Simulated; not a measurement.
**MnNb3: a trial structure relaxed**

Aim: relax MnNb3 from this start, Cu3Au (L1_2) type (Pm-3m, No. 221), and see where it ends.

Computed with an electronic-structure code (DFT PBE, scalar-relativistic, plane waves, PAW, unless a step's input says otherwise).

### 1 The system as given

Symmetry: Pm-3m, No. 221, cubic system. Conventional cell: a = 3.898 Å, b = 3.898 Å, c = 3.898 Å, α = 90.00°, β = 90.00°, γ = 90.00°. Mn (site symmetry m-3m) is surrounded by 12 Nb at 2.76 Å. Around Nb (site symmetry 4/mmm) lie 4 Mn at 2.76 Å and 8 Nb at 2.76 Å.

Coordinates:

```
CELL_PARAMETERS angstrom
3.89827 0.00000 0.00000
0.00000 3.89827 0.00000
0.00000 0.00000 3.89827
ATOMIC_POSITIONS crystal
Mn 0.00000 0.00000 0.00000
Nb 0.00000 0.50000 0.50000
Nb 0.50000 0.00000 0.50000
Nb 0.50000 0.50000 0.00000
```

### 2 A first look at the start

input.yaml

```yaml
crystal:
  lattice:
    - [3.8982734222, 0.0, 0.0]
    - [0.0, 3.8982734222, 0.0]
    - [0.0, 0.0, 3.8982734222]
  atoms:
    - { symbol: Mn, position: [0.0, 0.0, 0.0], spin: 4.0 }
    - { symbol: Nb, position: [0.0, 0.5, 0.5] }
    - { symbol: Nb, position: [0.5, 0.0, 0.5] }
    - { symbol: Nb, position: [0.5, 0.5, 0.0] }
basis:
  ecutwfc: 420
kpoints:
  mp_grid: { grid: [6, 6, 6] }
hamiltonian:
  xc: pbe
scf:
  occupations: { method: gaussian, width: 0.1 }
  lower_state_search: "off"
output:
  forces: true
  stress: true
  eigenvalues: true
  populations: true
magnetization:
  spin_polarized: true
```

The run is started by

```console
> dft run input.yaml --threads 1 --pin off --max-ram 2560MiB --backend cpu --events-out ev --progress --plain --runs-dir out
```

What it wrote, shortened:

```text
[...]
SCF converged after 17 iterations
Magnetization: 2.2722 μB (28.1361 up, 25.8639 down)
Absolute magnetization: 2.4267 μB (∫|ρ↑−ρ↓|, with the PAW one-centre terms)
Spin contamination: 0.2685 ħ² per cell (⟨S²⟩ above its minimum at these occupations)
Per-site moments (μB) at R_I (Å): [(2.1668809591359603, 1.137054423349725), (0.008374372246518552, 1.137054423349725), (0.008374372246518743, 1.137054423349725), (0.00837437224651848, 1.137054423349725)]
Free energy (F): -17553.755770 eV
[...]
E sigma→0 (E₀):  -17553.738961 eV
Entropy (-TS):   -0.033617 eV (-8.404 meV/atom)
Fermi energy:    20.492202 eV
[...]
--- Forces (eV/Å), atoms counted from 1 ---
  atom   1  Mn    -0.00000000     0.00000000     0.00000000
  atom   2  Nb     0.00000000     0.00000000     0.00000000
  atom   3  Nb    -0.00000000    -0.00000000    -0.00000000
  atom   4  Nb     0.00000000     0.00000000    -0.00000000
[...]
--- Stress (GPa, compression-positive) ---
       30.157292      -0.000000       0.000000
        0.000000      30.157292       0.000000
        0.000000       0.000000      30.157292
  P = ⅓ Tr σ = 30.1573 GPa (301.573 kbar)
--- Band table (eV; the first three rows and the last of 40) ---
[...]
--- Löwdin populations: 4 sites ---
  site symbol       q [e]    m [muB]
     0     Mn     14.5035     2.2721
     1     Nb     13.0772    -0.0040
     2     Nb     13.0772    -0.0040
     3     Nb     13.0772    -0.0040
  spilling = 0.004904 (of n_electrons = 54.000000)
```

Wall time 10 s (1 thread of Arm Neoverse V1, shared host); peak memory 0.36 GiB.

By site:

| atom | moment in the atom's sphere (μB) | Löwdin electrons |
| --- | --- | --- |
| Mn1 | 2.17 | 14.50 |
| Nb2 | 0.01 | 13.08 |
| Nb3 | 0.01 | 13.08 |
| Nb4 | 0.01 | 13.08 |

The Löwdin counts miss 0.26 of the 54 electrons, which the atomic orbitals do not span, so they are no charges.

The probe gives pressure 30.2 GPa, largest force 0.00 eV/Å, gap on this mesh none (metal). Stress or forces are large, so a loose relaxation on a coarse mesh comes first.

### 3 Rough relaxation on the coarse mesh

input.yaml, as its differences from that of step 2:

```diff
@@ -6,3 +6,3 @@
   atoms:
-    - { symbol: Mn, position: [0.0, 0.0, 0.0], spin: 4.0 }
+    - { symbol: Mn, position: [0.0, 0.0, 0.0], spin: 2.38 }
     - { symbol: Nb, position: [0.0, 0.5, 0.5] }
@@ -13,3 +13,3 @@
 kpoints:
-  mp_grid: { grid: [6, 6, 6] }
+  mp_grid: { grid: [4, 4, 4] }
 hamiltonian:
@@ -26 +26,6 @@
   spin_polarized: true
+relax:
+  adjacent_minimum: "off"
+  f_tol: 0.04
+  max_steps: 70
+  cell: { stress_tol: 0.4 }
```

The run is started by

```console
> dft run input.yaml --threads 1 --pin off --max-ram 2560MiB --backend cpu --events-out ev --progress --plain --runs-dir out
```

What it wrote:

```text
Warning: RAYON_NUM_THREADS=1 ignored (pool sized by the plan → 1); use --threads N
Engine: dft, aarch64-unknown-linux-gnu
Pseudopotentials: kind: paw
Pseudopotential: Mn, paw, valence charge 15, recommended cutoff 420 eV (normal), Mn.paw
Pseudopotential: Nb, paw, valence charge 13, recommended cutoff 420 eV (normal), Nb.paw
Functional definition: PBE
  parameter kappa = 0.804
  parameter beta = 0.06672455060314922
  exchange = pbe_x(kappa = kappa, mu = beta*pi^2/3)
  correlation = pbe_c(beta = beta)
Crystal: 4 atoms, lattice volume = 59.240 Å³
Basis set: ecut = 420 eV, 1189 PW (Γ), exchange–correlation on 54×54×54 points (8 copies of the dense FFT grid, shifted against one another)
Bands: 34, of which v1, the nominal top of the filled ones, is band 27 counted from 1 (26 counted from 0)
Symmetry: 48 space group operations
Space group: Pm-3m (ITA 221), of the structure as read, at distance tolerance 3.9e-5 Å
Magnetic group: BNS 221.92 (UNI 1594), of the structure as read, at distance tolerance 3.9e-5 Å
k-points: 10 of 64
Non-local potential: Mn, projectors of the file, l = 0: 3, l = 1: 2, l = 2: 3, l = 3: 1
Non-local potential: Nb, projectors of the file, l = 0: 3, l = 1: 2, l = 2: 2, l = 3: 1
PAW form: soft (Blöchl's): semilocal exchange-correlation on the pseudo side does not see the compensation charge
PAW one-centre angular grid: Mn, 590 points (default); XC on 64 Gauss nodes
PAW one-centre angular grid: Nb, 590 points (default); XC on 64 Gauss nodes
Initial density: superposition of atomic densities (chi_scale 0.1, normalization cell)
Starting moments: Σ|m| = 2.38 μB on 1 of 4 sites
Initial wavefunctions: pseudopotential atomic-orbital guess
Functional: x = pbe(κ = 0.804, μ = 0.2195149727645171), c = pbe(β = 0.06672455060314922)
SCF iter   1: F=—  HF=-17556.875946 eV  |F-HF|=—  |Δ(HF+E_count)|=         —  Δρ=1.29e-1 (↑6.30e-2 ↓1.29e-1)  dr2=3.49e1  dr2_m=8.02e-1  M=2.095 μB ∫|m|=2.096 μB  β_m=0.30  ethr=3.10e-3  ⟨swp⟩=5.0  Hψ=2215  notcnv=0
preconditioner: auto → Kerker (q_TF=auto, 2.687 Å⁻¹)  [metal: Δε(μ)=0.075 eV  Ē_g=16.400 eV  σ=0.100 eV  W_gap=0.39  n_scr=18 (ndim 8)  ℏωp=30.5 eV  f_vac=0.000  D(μ)=6.46/eV (n_scr^D=80)]
spin=Collinear: Kerker preconditioning applied to the charge; magnetization (m = ρ↑ − ρ↓) channel mixes plain (no charge-response kernel on spin).
SCF iter   2: F=—  HF=-17556.051681 eV  |F-HF|=—  |Δ(HF+E_count)|=   8.24e-1  Δρ=1.38e-1 (↑1.38e-1 ↓8.02e-2)  dr2=2.63e1  dr2_m=4.91e-1  M=1.831 μB ∫|m|=1.871 μB  β_m=0.30  ethr=3.10e-3  ⟨swp⟩=3.0  Hψ=1484  notcnv=0  defer=34
SCF iter   3: F=—  HF=-17554.269092 eV  |F-HF|=—  |Δ(HF+E_count)|=    1.78e0  Δρ=3.09e-2 (↑2.88e-2 ↓3.09e-2)  dr2=3.44e0  dr2_m=1.44e-2  M=2.331 μB ∫|m|=2.350 μB  β_m=1.00  ethr=3.10e-3  ⟨swp⟩=2.9  Hψ=1432  notcnv=0  defer=32
SCF iter   4: F=—  HF=-17553.718980 eV  |F-HF|=—  |Δ(HF+E_count)|=   5.50e-1  Δρ=2.76e-2 (↑1.09e-2 ↓2.76e-2)  dr2=7.27e-1  dr2_m=1.46e-1  M=2.673 μB ∫|m|=2.704 μB  β_m=1.00  ethr=3.10e-3  ⟨swp⟩=2.8  Hψ=1341  notcnv=0  defer=33
SCF iter   5: F=—  HF=-17553.638727 eV  |F-HF|=—  |Δ(HF+E_count)|=   8.03e-2  Δρ=9.55e-3 (↑4.70e-3 ↓9.55e-3)  dr2=8.64e-2  dr2_m=1.35e-2  M=2.772 μB ∫|m|=2.818 μB  β_m=1.00  ethr=1.35e-3  ⟨swp⟩=2.0  Hψ=899  notcnv=0  defer=30
SCF iter   6: F=—  HF=-17553.653055 eV  |F-HF|=—  |Δ(HF+E_count)|=   1.43e-2  Δρ=8.56e-3 (↑8.56e-3 ↓1.86e-3)  dr2=6.97e-2  dr2_m=7.02e-3  M=2.836 μB ∫|m|=2.881 μB  β_m=0.30  ethr=1.60e-4  ⟨swp⟩=1.9  Hψ=847  notcnv=0  defer=30
Mixer restart at iter 6: flushing history
spin-set hold released at iteration 6 (site moments contracting): the magnetisation degrees of freedom join the quasi-Newton model from the next iteration; the mixer history was flushed
SCF iter   7: F=—  HF=-17553.675612 eV  |F-HF|=—  |Δ(HF+E_count)|=   2.26e-2  Δρ=8.89e-3 (↑1.07e-3 ↓8.89e-3)  dr2=6.55e-2  dr2_m=9.64e-3  M=2.867 μB ∫|m|=2.919 μB  β_m=0.34  ethr=1.29e-4  ⟨swp⟩=2.0  Hψ=875  notcnv=0  defer=30
SCF iter   8: F=—  HF=-17553.691257 eV  |F-HF|=—  |Δ(HF+E_count)|=   1.56e-2  Δρ=1.25e-2 (↑1.25e-2 ↓1.75e-3)  dr2=1.23e-1  dr2_m=1.77e-2  M=2.913 μB ∫|m|=2.955 μB  β_m=0.04  ethr=1.21e-4  ⟨swp⟩=2.0  Hψ=901  notcnv=0  defer=32
SCF iter   9: F=—  HF=-17553.693668 eV  |F-HF|=—  |Δ(HF+E_count)|=   2.41e-3  Δρ=6.21e-3 (↑6.00e-3 ↓6.21e-3)  dr2=8.45e-4  dr2_m=2.01e-2  M=2.954 μB ∫|m|=3.000 μB  β_m=0.38  ethr=1.21e-4  ⟨swp⟩=1.9  Hψ=868  notcnv=0  defer=32
SCF iter  10: F=—  HF=-17553.707292 eV  |F-HF|=—  |Δ(HF+E_count)|=   1.36e-2  Δρ=7.04e-3 (↑6.29e-3 ↓7.04e-3)  dr2=2.13e-3  dr2_m=2.39e-2  M=3.081 μB ∫|m|=3.120 μB  β_m=0.14  ethr=1.56e-6  ⟨swp⟩=2.0  Hψ=1247  notcnv=0  defer=32
SCF iter  11: F=—  HF=-17553.712598 eV  |F-HF|=—  |Δ(HF+E_count)|=   5.31e-3  Δρ=5.47e-3 (↑5.47e-3 ↓4.19e-3)  dr2=7.50e-4  dr2_m=1.26e-2  M=3.174 μB ∫|m|=3.204 μB  β_m=0.33  ethr=1.56e-6  ⟨swp⟩=2.1  Hψ=917  notcnv=0  defer=32
SCF iter  12: F=—  HF=-17553.721115 eV  |F-HF|=—  |Δ(HF+E_count)|=   8.52e-3  Δρ=1.04e-3 (↑9.33e-4 ↓1.04e-3)  dr2=1.93e-3  dr2_m=2.87e-4  M=3.460 μB ∫|m|=3.472 μB  β_m=0.57  ethr=1.39e-6  ⟨swp⟩=2.7  Hψ=1284  notcnv=0  defer=32
SCF iter  13: F=—  HF=-17553.721122 eV  |F-HF|=—  |Δ(HF+E_count)|=   6.91e-6  Δρ=1.00e-3 (↑1.00e-3 ↓2.54e-4)  dr2=9.81e-4  dr2_m=1.48e-4  M=3.504 μB ∫|m|=3.514 μB  β_m=0.74  ethr=1.39e-6  ⟨swp⟩=1.9  Hψ=974  notcnv=0  defer=32
SCF iter  14: F=—  HF=-17553.721220 eV  |F-HF|=—  |Δ(HF+E_count)|=   9.80e-5  Δρ=4.51e-4 (↑4.51e-4 ↓1.72e-4)  dr2=1.06e-4  dr2_m=4.02e-5  M=3.481 μB ∫|m|=3.491 μB  β_m=0.87  ethr=1.39e-6  ⟨swp⟩=1.9  Hψ=782  notcnv=0  defer=32
SCF iter  15: F=—  HF=-17553.721252 eV  |F-HF|=—  |Δ(HF+E_count)|=   3.18e-5  Δρ=1.02e-4 (↑5.67e-5 ↓1.02e-4)  dr2=8.45e-6  dr2_m=1.76e-6  M=3.502 μB ∫|m|=3.511 μB  β_m=0.93  ethr=1.97e-7  ⟨swp⟩=2.0  Hψ=807  notcnv=0  defer=32
SCF iter  16: F=—  HF=-17553.721260 eV  |F-HF|=—  |Δ(HF+E_count)|=   8.24e-6  Δρ=4.17e-5 (↑4.17e-5 ↓2.60e-5)  dr2=3.56e-7  dr2_m=5.73e-7  M=3.503 μB ∫|m|=3.512 μB  β_m=0.97  ethr=1.56e-8  ⟨swp⟩=2.1  Hψ=833  notcnv=0  defer=32
SCF iter  17: F=—  HF=-17553.721260 eV  |F-HF|=—  |Δ(HF+E_count)|=   4.96e-7  Δρ=2.83e-5 (↑2.83e-5 ↓1.57e-5)  dr2=1.34e-7  dr2_m=2.52e-7  M=3.508 μB ∫|m|=3.516 μB  β_m=0.98  ethr=6.60e-10  ⟨swp⟩=2.0  Hψ=1120  notcnv=0  defer=32
iter 18 did not close the SCF: its close was put off for a magnetic moment that had not settled (scf_convergence_deferred on its scf_iter line)
SCF iter  18: F=-17553.721260 eV  HF=-17553.721260 eV  |F-HF|=3.71e-9  |Δ(HF+E_count)|=   1.25e-7  Δρ=7.76e-6 (↑6.80e-6 ↓7.76e-6)  dr2=3.05e-9  dr2_m=2.78e-8  M=3.507 μB ∫|m|=3.515 μB  β_m=0.99  ethr=1.85e-10  ⟨swp⟩=7.6  Hψ=2456  notcnv=0
SCF iter  19: F=-17553.721260 eV  HF=-17553.721260 eV  |F-HF|=1.31e-10  |Δ(HF+E_count)|=   1.26e-8  Δρ=1.41e-6 (↑1.34e-6 ↓1.41e-6)  dr2=1.50e-10  dr2_m=9.79e-10  M=3.507 μB ∫|m|=3.515 μB  ethr=5.64e-12  ⟨swp⟩=1.0  Hψ=1795  notcnv=0
SCF 1 converged in 19 iterations: F = -17553.721260 eV  dr2 = 1.50e-10
relax step   1: F+E_penalty+E_count = -17553.72126038 eV  Δ(F+E_penalty+E_count) = +0.000e0 eV  max|allowed force component| = 1.462e-28 eV/Å  Δτ_max = 0.0000 Å  P = +31.964 GPa  Ω = 59.240 Å³  (19 SCF iters, dr2 threshold 1.00e-7 eV, accepted)
[... 22 lines left out ...]
relax step   2: F+E_penalty+E_count = -17554.59590052 eV  Δ(F+E_penalty+E_count) = -8.746e-1 eV  max|allowed force component| = 1.078e-29 eV/Å  Δτ_max = 0.0000 Å  P = +2.314 GPa  Ω = 68.333 Å³  energy of the carried Pulay correction = -2.477e-3 eV  (11 SCF iters, dr2 threshold 4.00e-7 eV, accepted)
[... 11 lines left out ...]
relax step   3: F+E_penalty+E_count = -17554.60281207 eV  Δ(F+E_penalty+E_count) = -6.912e-3 eV  max|allowed force component| = 3.918e-29 eV/Å  Δτ_max = 0.0000 Å  P = +0.457 GPa  Ω = 69.161 Å³  energy of the carried Pulay correction = -2.685e-3 eV  (6 SCF iters, dr2 threshold 4.00e-7 eV, accepted)
[... 10 lines left out ...]
relax step   4: F+E_penalty+E_count = -17554.60306084 eV  Δ(F+E_penalty+E_count) = -2.488e-4 eV  max|allowed force component| = 9.861e-30 eV/Å  Δτ_max = 0.0000 Å  P = +0.008 GPa  Ω = 69.368 Å³  energy of the carried Pulay correction = -2.736e-3 eV  (5 SCF iters, dr2 threshold 4.00e-7 eV, accepted)
[... 13 lines left out ...]
relax step   5: F+E_penalty+E_count = -17554.60673764 eV  Δ(F+E_penalty+E_count) = -3.677e-3 eV  max|allowed force component| = 6.442e-30 eV/Å  Δτ_max = 0.0000 Å  P = +0.065 GPa  Ω = 69.368 Å³  stress off target by 6.47e-2 GPa  SCF on the basis re-selected at this cell (its energy is not comparable with the rows above)  (7 SCF iters)
basis re-selected at this cell: Δ(F+E_penalty+E_count) = -3.677e-3 eV, ΔP = +0.057 GPa vs the last step (what re-selecting the basis moved, of the pressure what is left beyond the Pulay correction that the steps carried, after the strain that the cell walked since its last selection, with what the two solves' SCF thresholds leave and, on support functions, any second-order correction that the steps lacked; it is no measure of the basis error at this ecutwfc). The dense FFT grid was sized anew with the basis: this SCF ran on 30×30×30 points, the steps before it on 27×27×27, so part of this shift can come from that change (see relax.cell in the input reference). This SCF's stress stands 6.47e-2 GPa from its target on what of the cell is left free (relax.cell.stress_tol is 4.00e-1 GPa) and its largest allowed force component is 6.44e-30 eV/Å (relax.f_tol is 4.00e-2 eV/Å): within both
SCF converged after 7 iterations
Magnetization: 3.8388 μB (28.9194 up, 25.0806 down)
Absolute magnetization: 3.8727 μB (∫|ρ↑−ρ↓|, with the PAW one-centre terms)
Spin contamination: 0.3147 ħ² per cell (⟨S²⟩ above its minimum at these occupations)
Per-site moments (μB) at R_I (Å): [(3.3992576065064077, 1.1984746462374183), (0.07707998999030864, 1.1984746462374183), (0.07707998999030932, 1.1984746462374183), (0.07707998999030956, 1.1984746462374183)]
Free energy (F): -17554.606738 eV
Harris-Foulkes:  -17554.606738 eV  (|F-HF|=1.09e-11)
Internal energy: -17554.585995 eV  (E = F + TS)
E sigma→0 (E₀):  -17554.596366 eV
Entropy (-TS):   -0.020742 eV (-5.186 meV/atom)
Fermi energy:    17.136646 eV
--- Per-component energies (eV) ---
  E_band       = -444.027787
  E_kinetic    = 1484.884241
  E_local      = -4101.095473  (includes V_loc(G=0)·N_el)
  E_nonlocal   = 603.576043
  E_hartree    = 1486.740807
  E_xc         = -639.354954
  E_vxc        = -783.066442  (∫ρ·V_xc dr)
  E_paw        = -10520.746861  (= ΣΔE_a)
  E_vpaw       = -621.807633  (= ΣTr[D̂ρ^β])
  E_aug_tail   = 0.000015  (compensation charges beyond the density's cutoff)
  E_ewald      = -5868.589814
  E_smearing   = -0.020742  (= −TS)
  E_closure    = -0.000000  (closes the sum)
  Σ components = -17554.606738   (vs F -17554.606738, Δ=0.00e0)
--- Forces (eV/Å), atoms counted from 1 ---
  atom   1  Mn    -0.00000000     0.00000000     0.00000000
  atom   2  Nb     0.00000000     0.00000000     0.00000000
  atom   3  Nb     0.00000000     0.00000000     0.00000000
  atom   4  Nb     0.00000000     0.00000000     0.00000000
  max |Σ_I F_I| component: 2.37e-29 eV/Å
--- Stress (GPa, compression-positive) ---
        0.064725       0.000000       0.000000
        0.000000       0.064725      -0.000000
        0.000000      -0.000000       0.064725
  P = ⅓ Tr σ = 0.0647 GPa (0.647 kbar)
--- Band table (eV; the first three rows and the last of 20) ---
  k-point 0 ↑: bands = ["-63.6905", "-37.5318", "-37.2675", "-37.2675", "-32.4177", "-32.4177", "-32.4177", "-14.0053", "-14.0053", "-14.0053", "-13.3550", "-13.3550", "-13.3550", "-13.0106", "-13.0106", "-13.0106", "10.4486", "12.4969", "12.9612", "12.9612", "13.4645", "13.4645", "13.4645", "15.9893", "15.9893", "15.9893", "17.1170", "17.1170", "19.8713", "19.8713", "19.8713", "20.1519", "20.1519", "20.1519"]
[... 3 lines left out ...]
--- Relaxed structure (4 steps of the walk, 4 accepted, 1 SCFs on fresh bases) ---
  F+E_penalty+E_count = -17554.60673764 eV   max|allowed force component| = 6.442e-30 eV/Å   (the final SCF, on the basis selected at the relaxed cell)
  cell:  # Å, volume = 69.3681 Å³
    - [4.108846300289101, 5.055566104016494e-34, 1.1555579666323413e-33]
    - [6.339519400274651e-34, 4.108846300289101, -2.8888949165808538e-34]
    - [1.1555579666323413e-33, -2.8888949165808538e-34, 4.108846300289101]
  atoms:
    - { symbol: Mn, position: [-2.0749970282642293e-33, 2.9313450081827848e-33, 1.6468230383049617e-34] }
    - { symbol: Nb, position: [4.117057595762326e-33, 0.5, 0.5] }
    - { symbol: Nb, position: [0.5, -2.601980400521815e-33, 0.5] }
    - { symbol: Nb, position: [0.5, 0.5, -2.3055522536269316e-34] }
--- Löwdin populations: 4 sites ---
  site symbol       q [e]    m [muB]
     0     Mn     14.3038     3.5205
     1     Nb     13.1171     0.0924
     2     Nb     13.1171     0.0924
     3     Nb     13.1171     0.0924
  spilling = 0.006384 (of n_electrons = 54.000000)
```

Run time: 18 s. Hardware: 1 thread of Arm Neoverse V1, shared host; peak memory 0.34 GiB.

Step by step:

| step | E - E(step 1) (eV/cell) | largest force component (eV/Å) | pressure (GPa) | volume (Å³) |
| --- | --- | --- | --- | --- |
| 1 | 0.0000 | 0.0000 | 31.96 | 59.24 |
| 2 | -0.8746 | 0.0000 | 2.31 | 68.33 |
| 3 | -0.8816 | 0.0000 | 0.46 | 69.16 |
| 4 | -0.8818 | 0.0000 | 0.01 | 69.37 |
| 5 | -0.8855 | 0.0000 | 0.06 | 69.37 |

Step 1 is the start. Step 5 repeats the geometry before it on a plane-wave basis chosen anew for that cell, so its energy need not be comparable with the rows above.

|  | before | after | change |
| --- | --- | --- | --- |
| a (Å) | 3.898 | 4.109 | +5.4 % |
| b (Å) | 3.898 | 4.109 | +5.4 % |
| c (Å) | 3.898 | 4.109 | +5.4 % |
| volume (Å³/atom) | 14.81 | 17.34 | +17.1 % |
| shortest distance (Å) | 2.756 | 2.905 | +5.4 % |
| space group (0.01 Å) | Pm-3m | Pm-3m | same |

The run keeps the 48 symmetry operations of the start, so it could not have lowered the symmetry.

Per atom:

| atom | moment in the atom's sphere (μB) | Löwdin electrons |
| --- | --- | --- |
| Mn1 | 3.40 | 14.30 |
| Nb2 | 0.08 | 13.12 |
| Nb3 | 0.08 | 13.12 |
| Nb4 | 0.08 | 13.12 |

The Löwdin counts miss 0.34 of the 54 electrons, which the atomic orbitals do not span, so they are no charges.

(Continued in part 2 of 3.)
